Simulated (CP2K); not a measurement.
# AsF3 (arsenic trifluoride): PM6

What is the vertical ionisation energy of AsF3 (arsenic trifluoride) at PM6? 

The calculation is run with CP2K 2026.2.

2 further runs of the same task are left out: 2 set aside as unsound or not needed.

**1. The structure to begin with**

The species is AsF3 (4 atoms), meant as a singlet with charge 0. As SMILES, `F[As](F)F`. Geometry: a GFN2-xTB relaxation, a rough one for these elements and not checked as a minimum.

Bond lengths: F1–As2 1.720 Å, As2–F3 1.720 Å, As2–F4 1.720 Å. Angles: F1–As2–F3 92.9°, F1–As2–F4 92.8°, F3–As2–F4 92.8°.

**2. The energy at PM6**

calc.inp

```
&force_eval
   method QS
   &dft
      &qs
         method PM6
         eps_default 1.0E-10
         &se
            &coulomb
               cutoff [angstrom] 50
               rc_range [angstrom] 0
            &end
            &exchange
               cutoff [angstrom] 50
               rc_range [angstrom] 0
            &end
         &end
      &end
      &poisson
         periodic NONE
         poisson_solver ANALYTIC
      &end
      &scf
         scf_guess ATOMIC
         eps_scf 1.0E-07
         max_scf 40
         &ot
            minimizer DIIS
            preconditioner FULL_ALL
         &end
         &outer_scf
            eps_scf 1.0E-07
            max_scf 10
         &end
      &end
      &print
         &moments
            periodic F
            reference COM
            max_moment 1
         &end
         &mo_cubes
            nlumo 5
            nhomo -1
            write_cube F
         &end
         &hirshfeld OFF
         &end
      &end
   &end
   &subsys
      &cell
         abc 11.7 11.8 12.4
         periodic NONE
      &end
      &coord
         F     -0.422490     0.400770     1.336680
         As    -0.493240    -0.488210    -0.134190
         F      1.191490    -0.833320    -0.106760
         F     -0.275770     0.920760    -1.095730
      &end
      &topology
         &center_coordinates
         &end
      &end
   &end
&end

&global
   project calc
   run_type ENERGY
   print_level MEDIUM
&end
```

On the command line:

```bash
$ OMP_NUM_THREADS=1 cp2k.psmp calc.inp > calc.out
```

The program printed:

```text
CP2K| version string:                                       CP2K version 2026.2
[...]
 GLOBAL| Method name                                                        CP2K
[...]
 GLOBAL| Run type                                                         ENERGY
[...]
                             - Atoms:                                          4
[...]
                             - Spherical basis functions:                     21
[...]
 Number of electrons:                                                         26
[...]
     1 OT DIIS     0.15E+00    0.0     0.26872370       -54.2942987663 -5.43E+01
[...]
     5 OT DIIS     0.15E+00    0.0     0.00000004       -56.6047666729 -1.08E-12
  *** SCF run converged in     5 steps ***
  Core-core repulsion energy [eV]:                           1418.63304836868929
  Core Hamiltonian energy [eV]:                             -2612.74023667570236
  Two-electron integral energy [eV]:                         -692.37369147889137
  Electronic energy [eV]:                                   -2958.92708241514765
  Total energy [eV]:                                        -1540.29403404645836
  Atomic reference energy [eV]:                              1532.99402208064839
  Heat of formation [kcal/mol]:                              -168.34228844872476
[...]
 SE_DIPOLE| Moment [Debye]          2.69616448       2.66827369       0.73453628
 SE_DIPOLE| Derivative [a.u.]       0.00000000       0.00000000       0.00000000
 *** WARNING in qs_scf_post_se.F:140 :: Printing of MO cube files not ***
 *** implemented for Semi-Empirical method.                           ***
 ENERGY| Total FORCE_EVAL ( QS ) energy [hartree]            -56.604766672876906
[...]
```

It took 0.65 s on 1 thread of Arm Neoverse V1, shared host.

**3. The doublet cation, same level**

molecule.inp

```
&GLOBAL
  PROJECT_NAME molecule
  RUN_TYPE ENERGY
  PRINT_LEVEL MEDIUM
&END
&FORCE_EVAL
  METHOD QUICKSTEP
  &DFT
    CHARGE 1
    MULTIPLICITY 2
    UKS T
    &QS
      METHOD PM6
      EPS_DEFAULT 1.0E-10
      &SE
        &COULOMB
          CUTOFF [angstrom] 50
          RC_RANGE [angstrom] 0
        &END
        &EXCHANGE
          CUTOFF [angstrom] 50
          RC_RANGE [angstrom] 0
        &END
      &END
    &END
    &POISSON
      PERIODIC NONE
      POISSON_SOLVER ANALYTIC
    &END
    &SCF
      SCF_GUESS ATOMIC
      EPS_SCF 1.0E-07
      MAX_SCF 80
      &DIAGONALIZATION
        ALGORITHM STANDARD
      &END
      &MIXING
        METHOD DIRECT_P_MIXING
        ALPHA 0.4
      &END
    &END
    &PRINT
      &MOMENTS
        PERIODIC F
        REFERENCE COM
        MAX_MOMENT 1
      &END
      &MO ON
        ENERGIES T
        OCCUPATION_NUMBERS T
        NDIGITS 6
        &EACH
          QS_SCF 0
        &END
        ADD_LAST NUMERIC
      &END
      &HIRSHFELD OFF
      &END
    &END
  &END
  &SUBSYS
    &CELL
      ABC [angstrom] 11.7 11.8 12.4
      PERIODIC NONE
    &END
    &COORD
      F     -0.422490     0.400770     1.336680
      As    -0.493240    -0.488210    -0.134190
      F      1.191490    -0.833320    -0.106760
      F     -0.275770     0.920760    -1.095730
    &END
    &TOPOLOGY
      &CENTER_COORDINATES
      &END
    &END
  &END
&END
```

On the command line:

```bash
$ OMP_NUM_THREADS=1 cp2k.psmp molecule.inp > molecule.out
```

The program printed:

```text
CP2K| version string:                                       CP2K version 2026.2
[...]
 GLOBAL| Method name                                                        CP2K
[...]
 GLOBAL| Run type                                                         ENERGY
[...]
                             - Atoms:                                          4
[...]
                             - Spherical basis functions:                     21
[...]
 Number of electrons:                                                         13
[...]
     1 P_Mix/Diag. 0.40E+00    0.0     0.50273574       -53.6833825063 -5.37E+01
[...]
    21 DIIS/Diag.  0.83E-07    0.0     0.00000010       -56.2085181894  1.35E-13
  *** SCF run converged in    21 steps ***
  Core-core repulsion energy [eV]:                           1418.63304836868929
  Core Hamiltonian energy [eV]:                             -2551.04317291271764
  Two-electron integral energy [eV]:                         -794.20287983066873
  Electronic energy [eV]:                                   -2948.14461282805223
  Total energy [eV]:                                        -1529.51156445936249
  Atomic reference energy [eV]:                              1532.99402208064839
  Heat of formation [kcal/mol]:                                80.30738691096437
[...]
 SE_DIPOLE| Moment [Debye]          3.67418020       3.63662038       0.99997520
 SE_DIPOLE| Derivative [a.u.]       0.00000000       0.00000000       0.00000000
 ENERGY| Total FORCE_EVAL ( QS ) energy [hartree]            -56.208518189376939
[...]
```

Wall time 0.33 s (1 thread of Arm Neoverse V1, shared host).

**4. What came out**

At PM6:

```
                                          quantity            value
                        singlet AsF3: total energy     -56.60477 Eh
                       singlet AsF3: dipole moment           3.86 D
                   singlet AsF3: heat of formation  -168.3 kcal/mol
                      doublet cation: total energy     -56.20852 Eh
doublet cation: HOMO energy (highest over α and β)        -17.40 eV
                 doublet cation: heat of formation    80.3 kcal/mol
vertical ionisation energy (to the doublet cation)        10.782 eV
```

The vertical ionisation energy comes to 10.78 eV (249 kcal/mol).
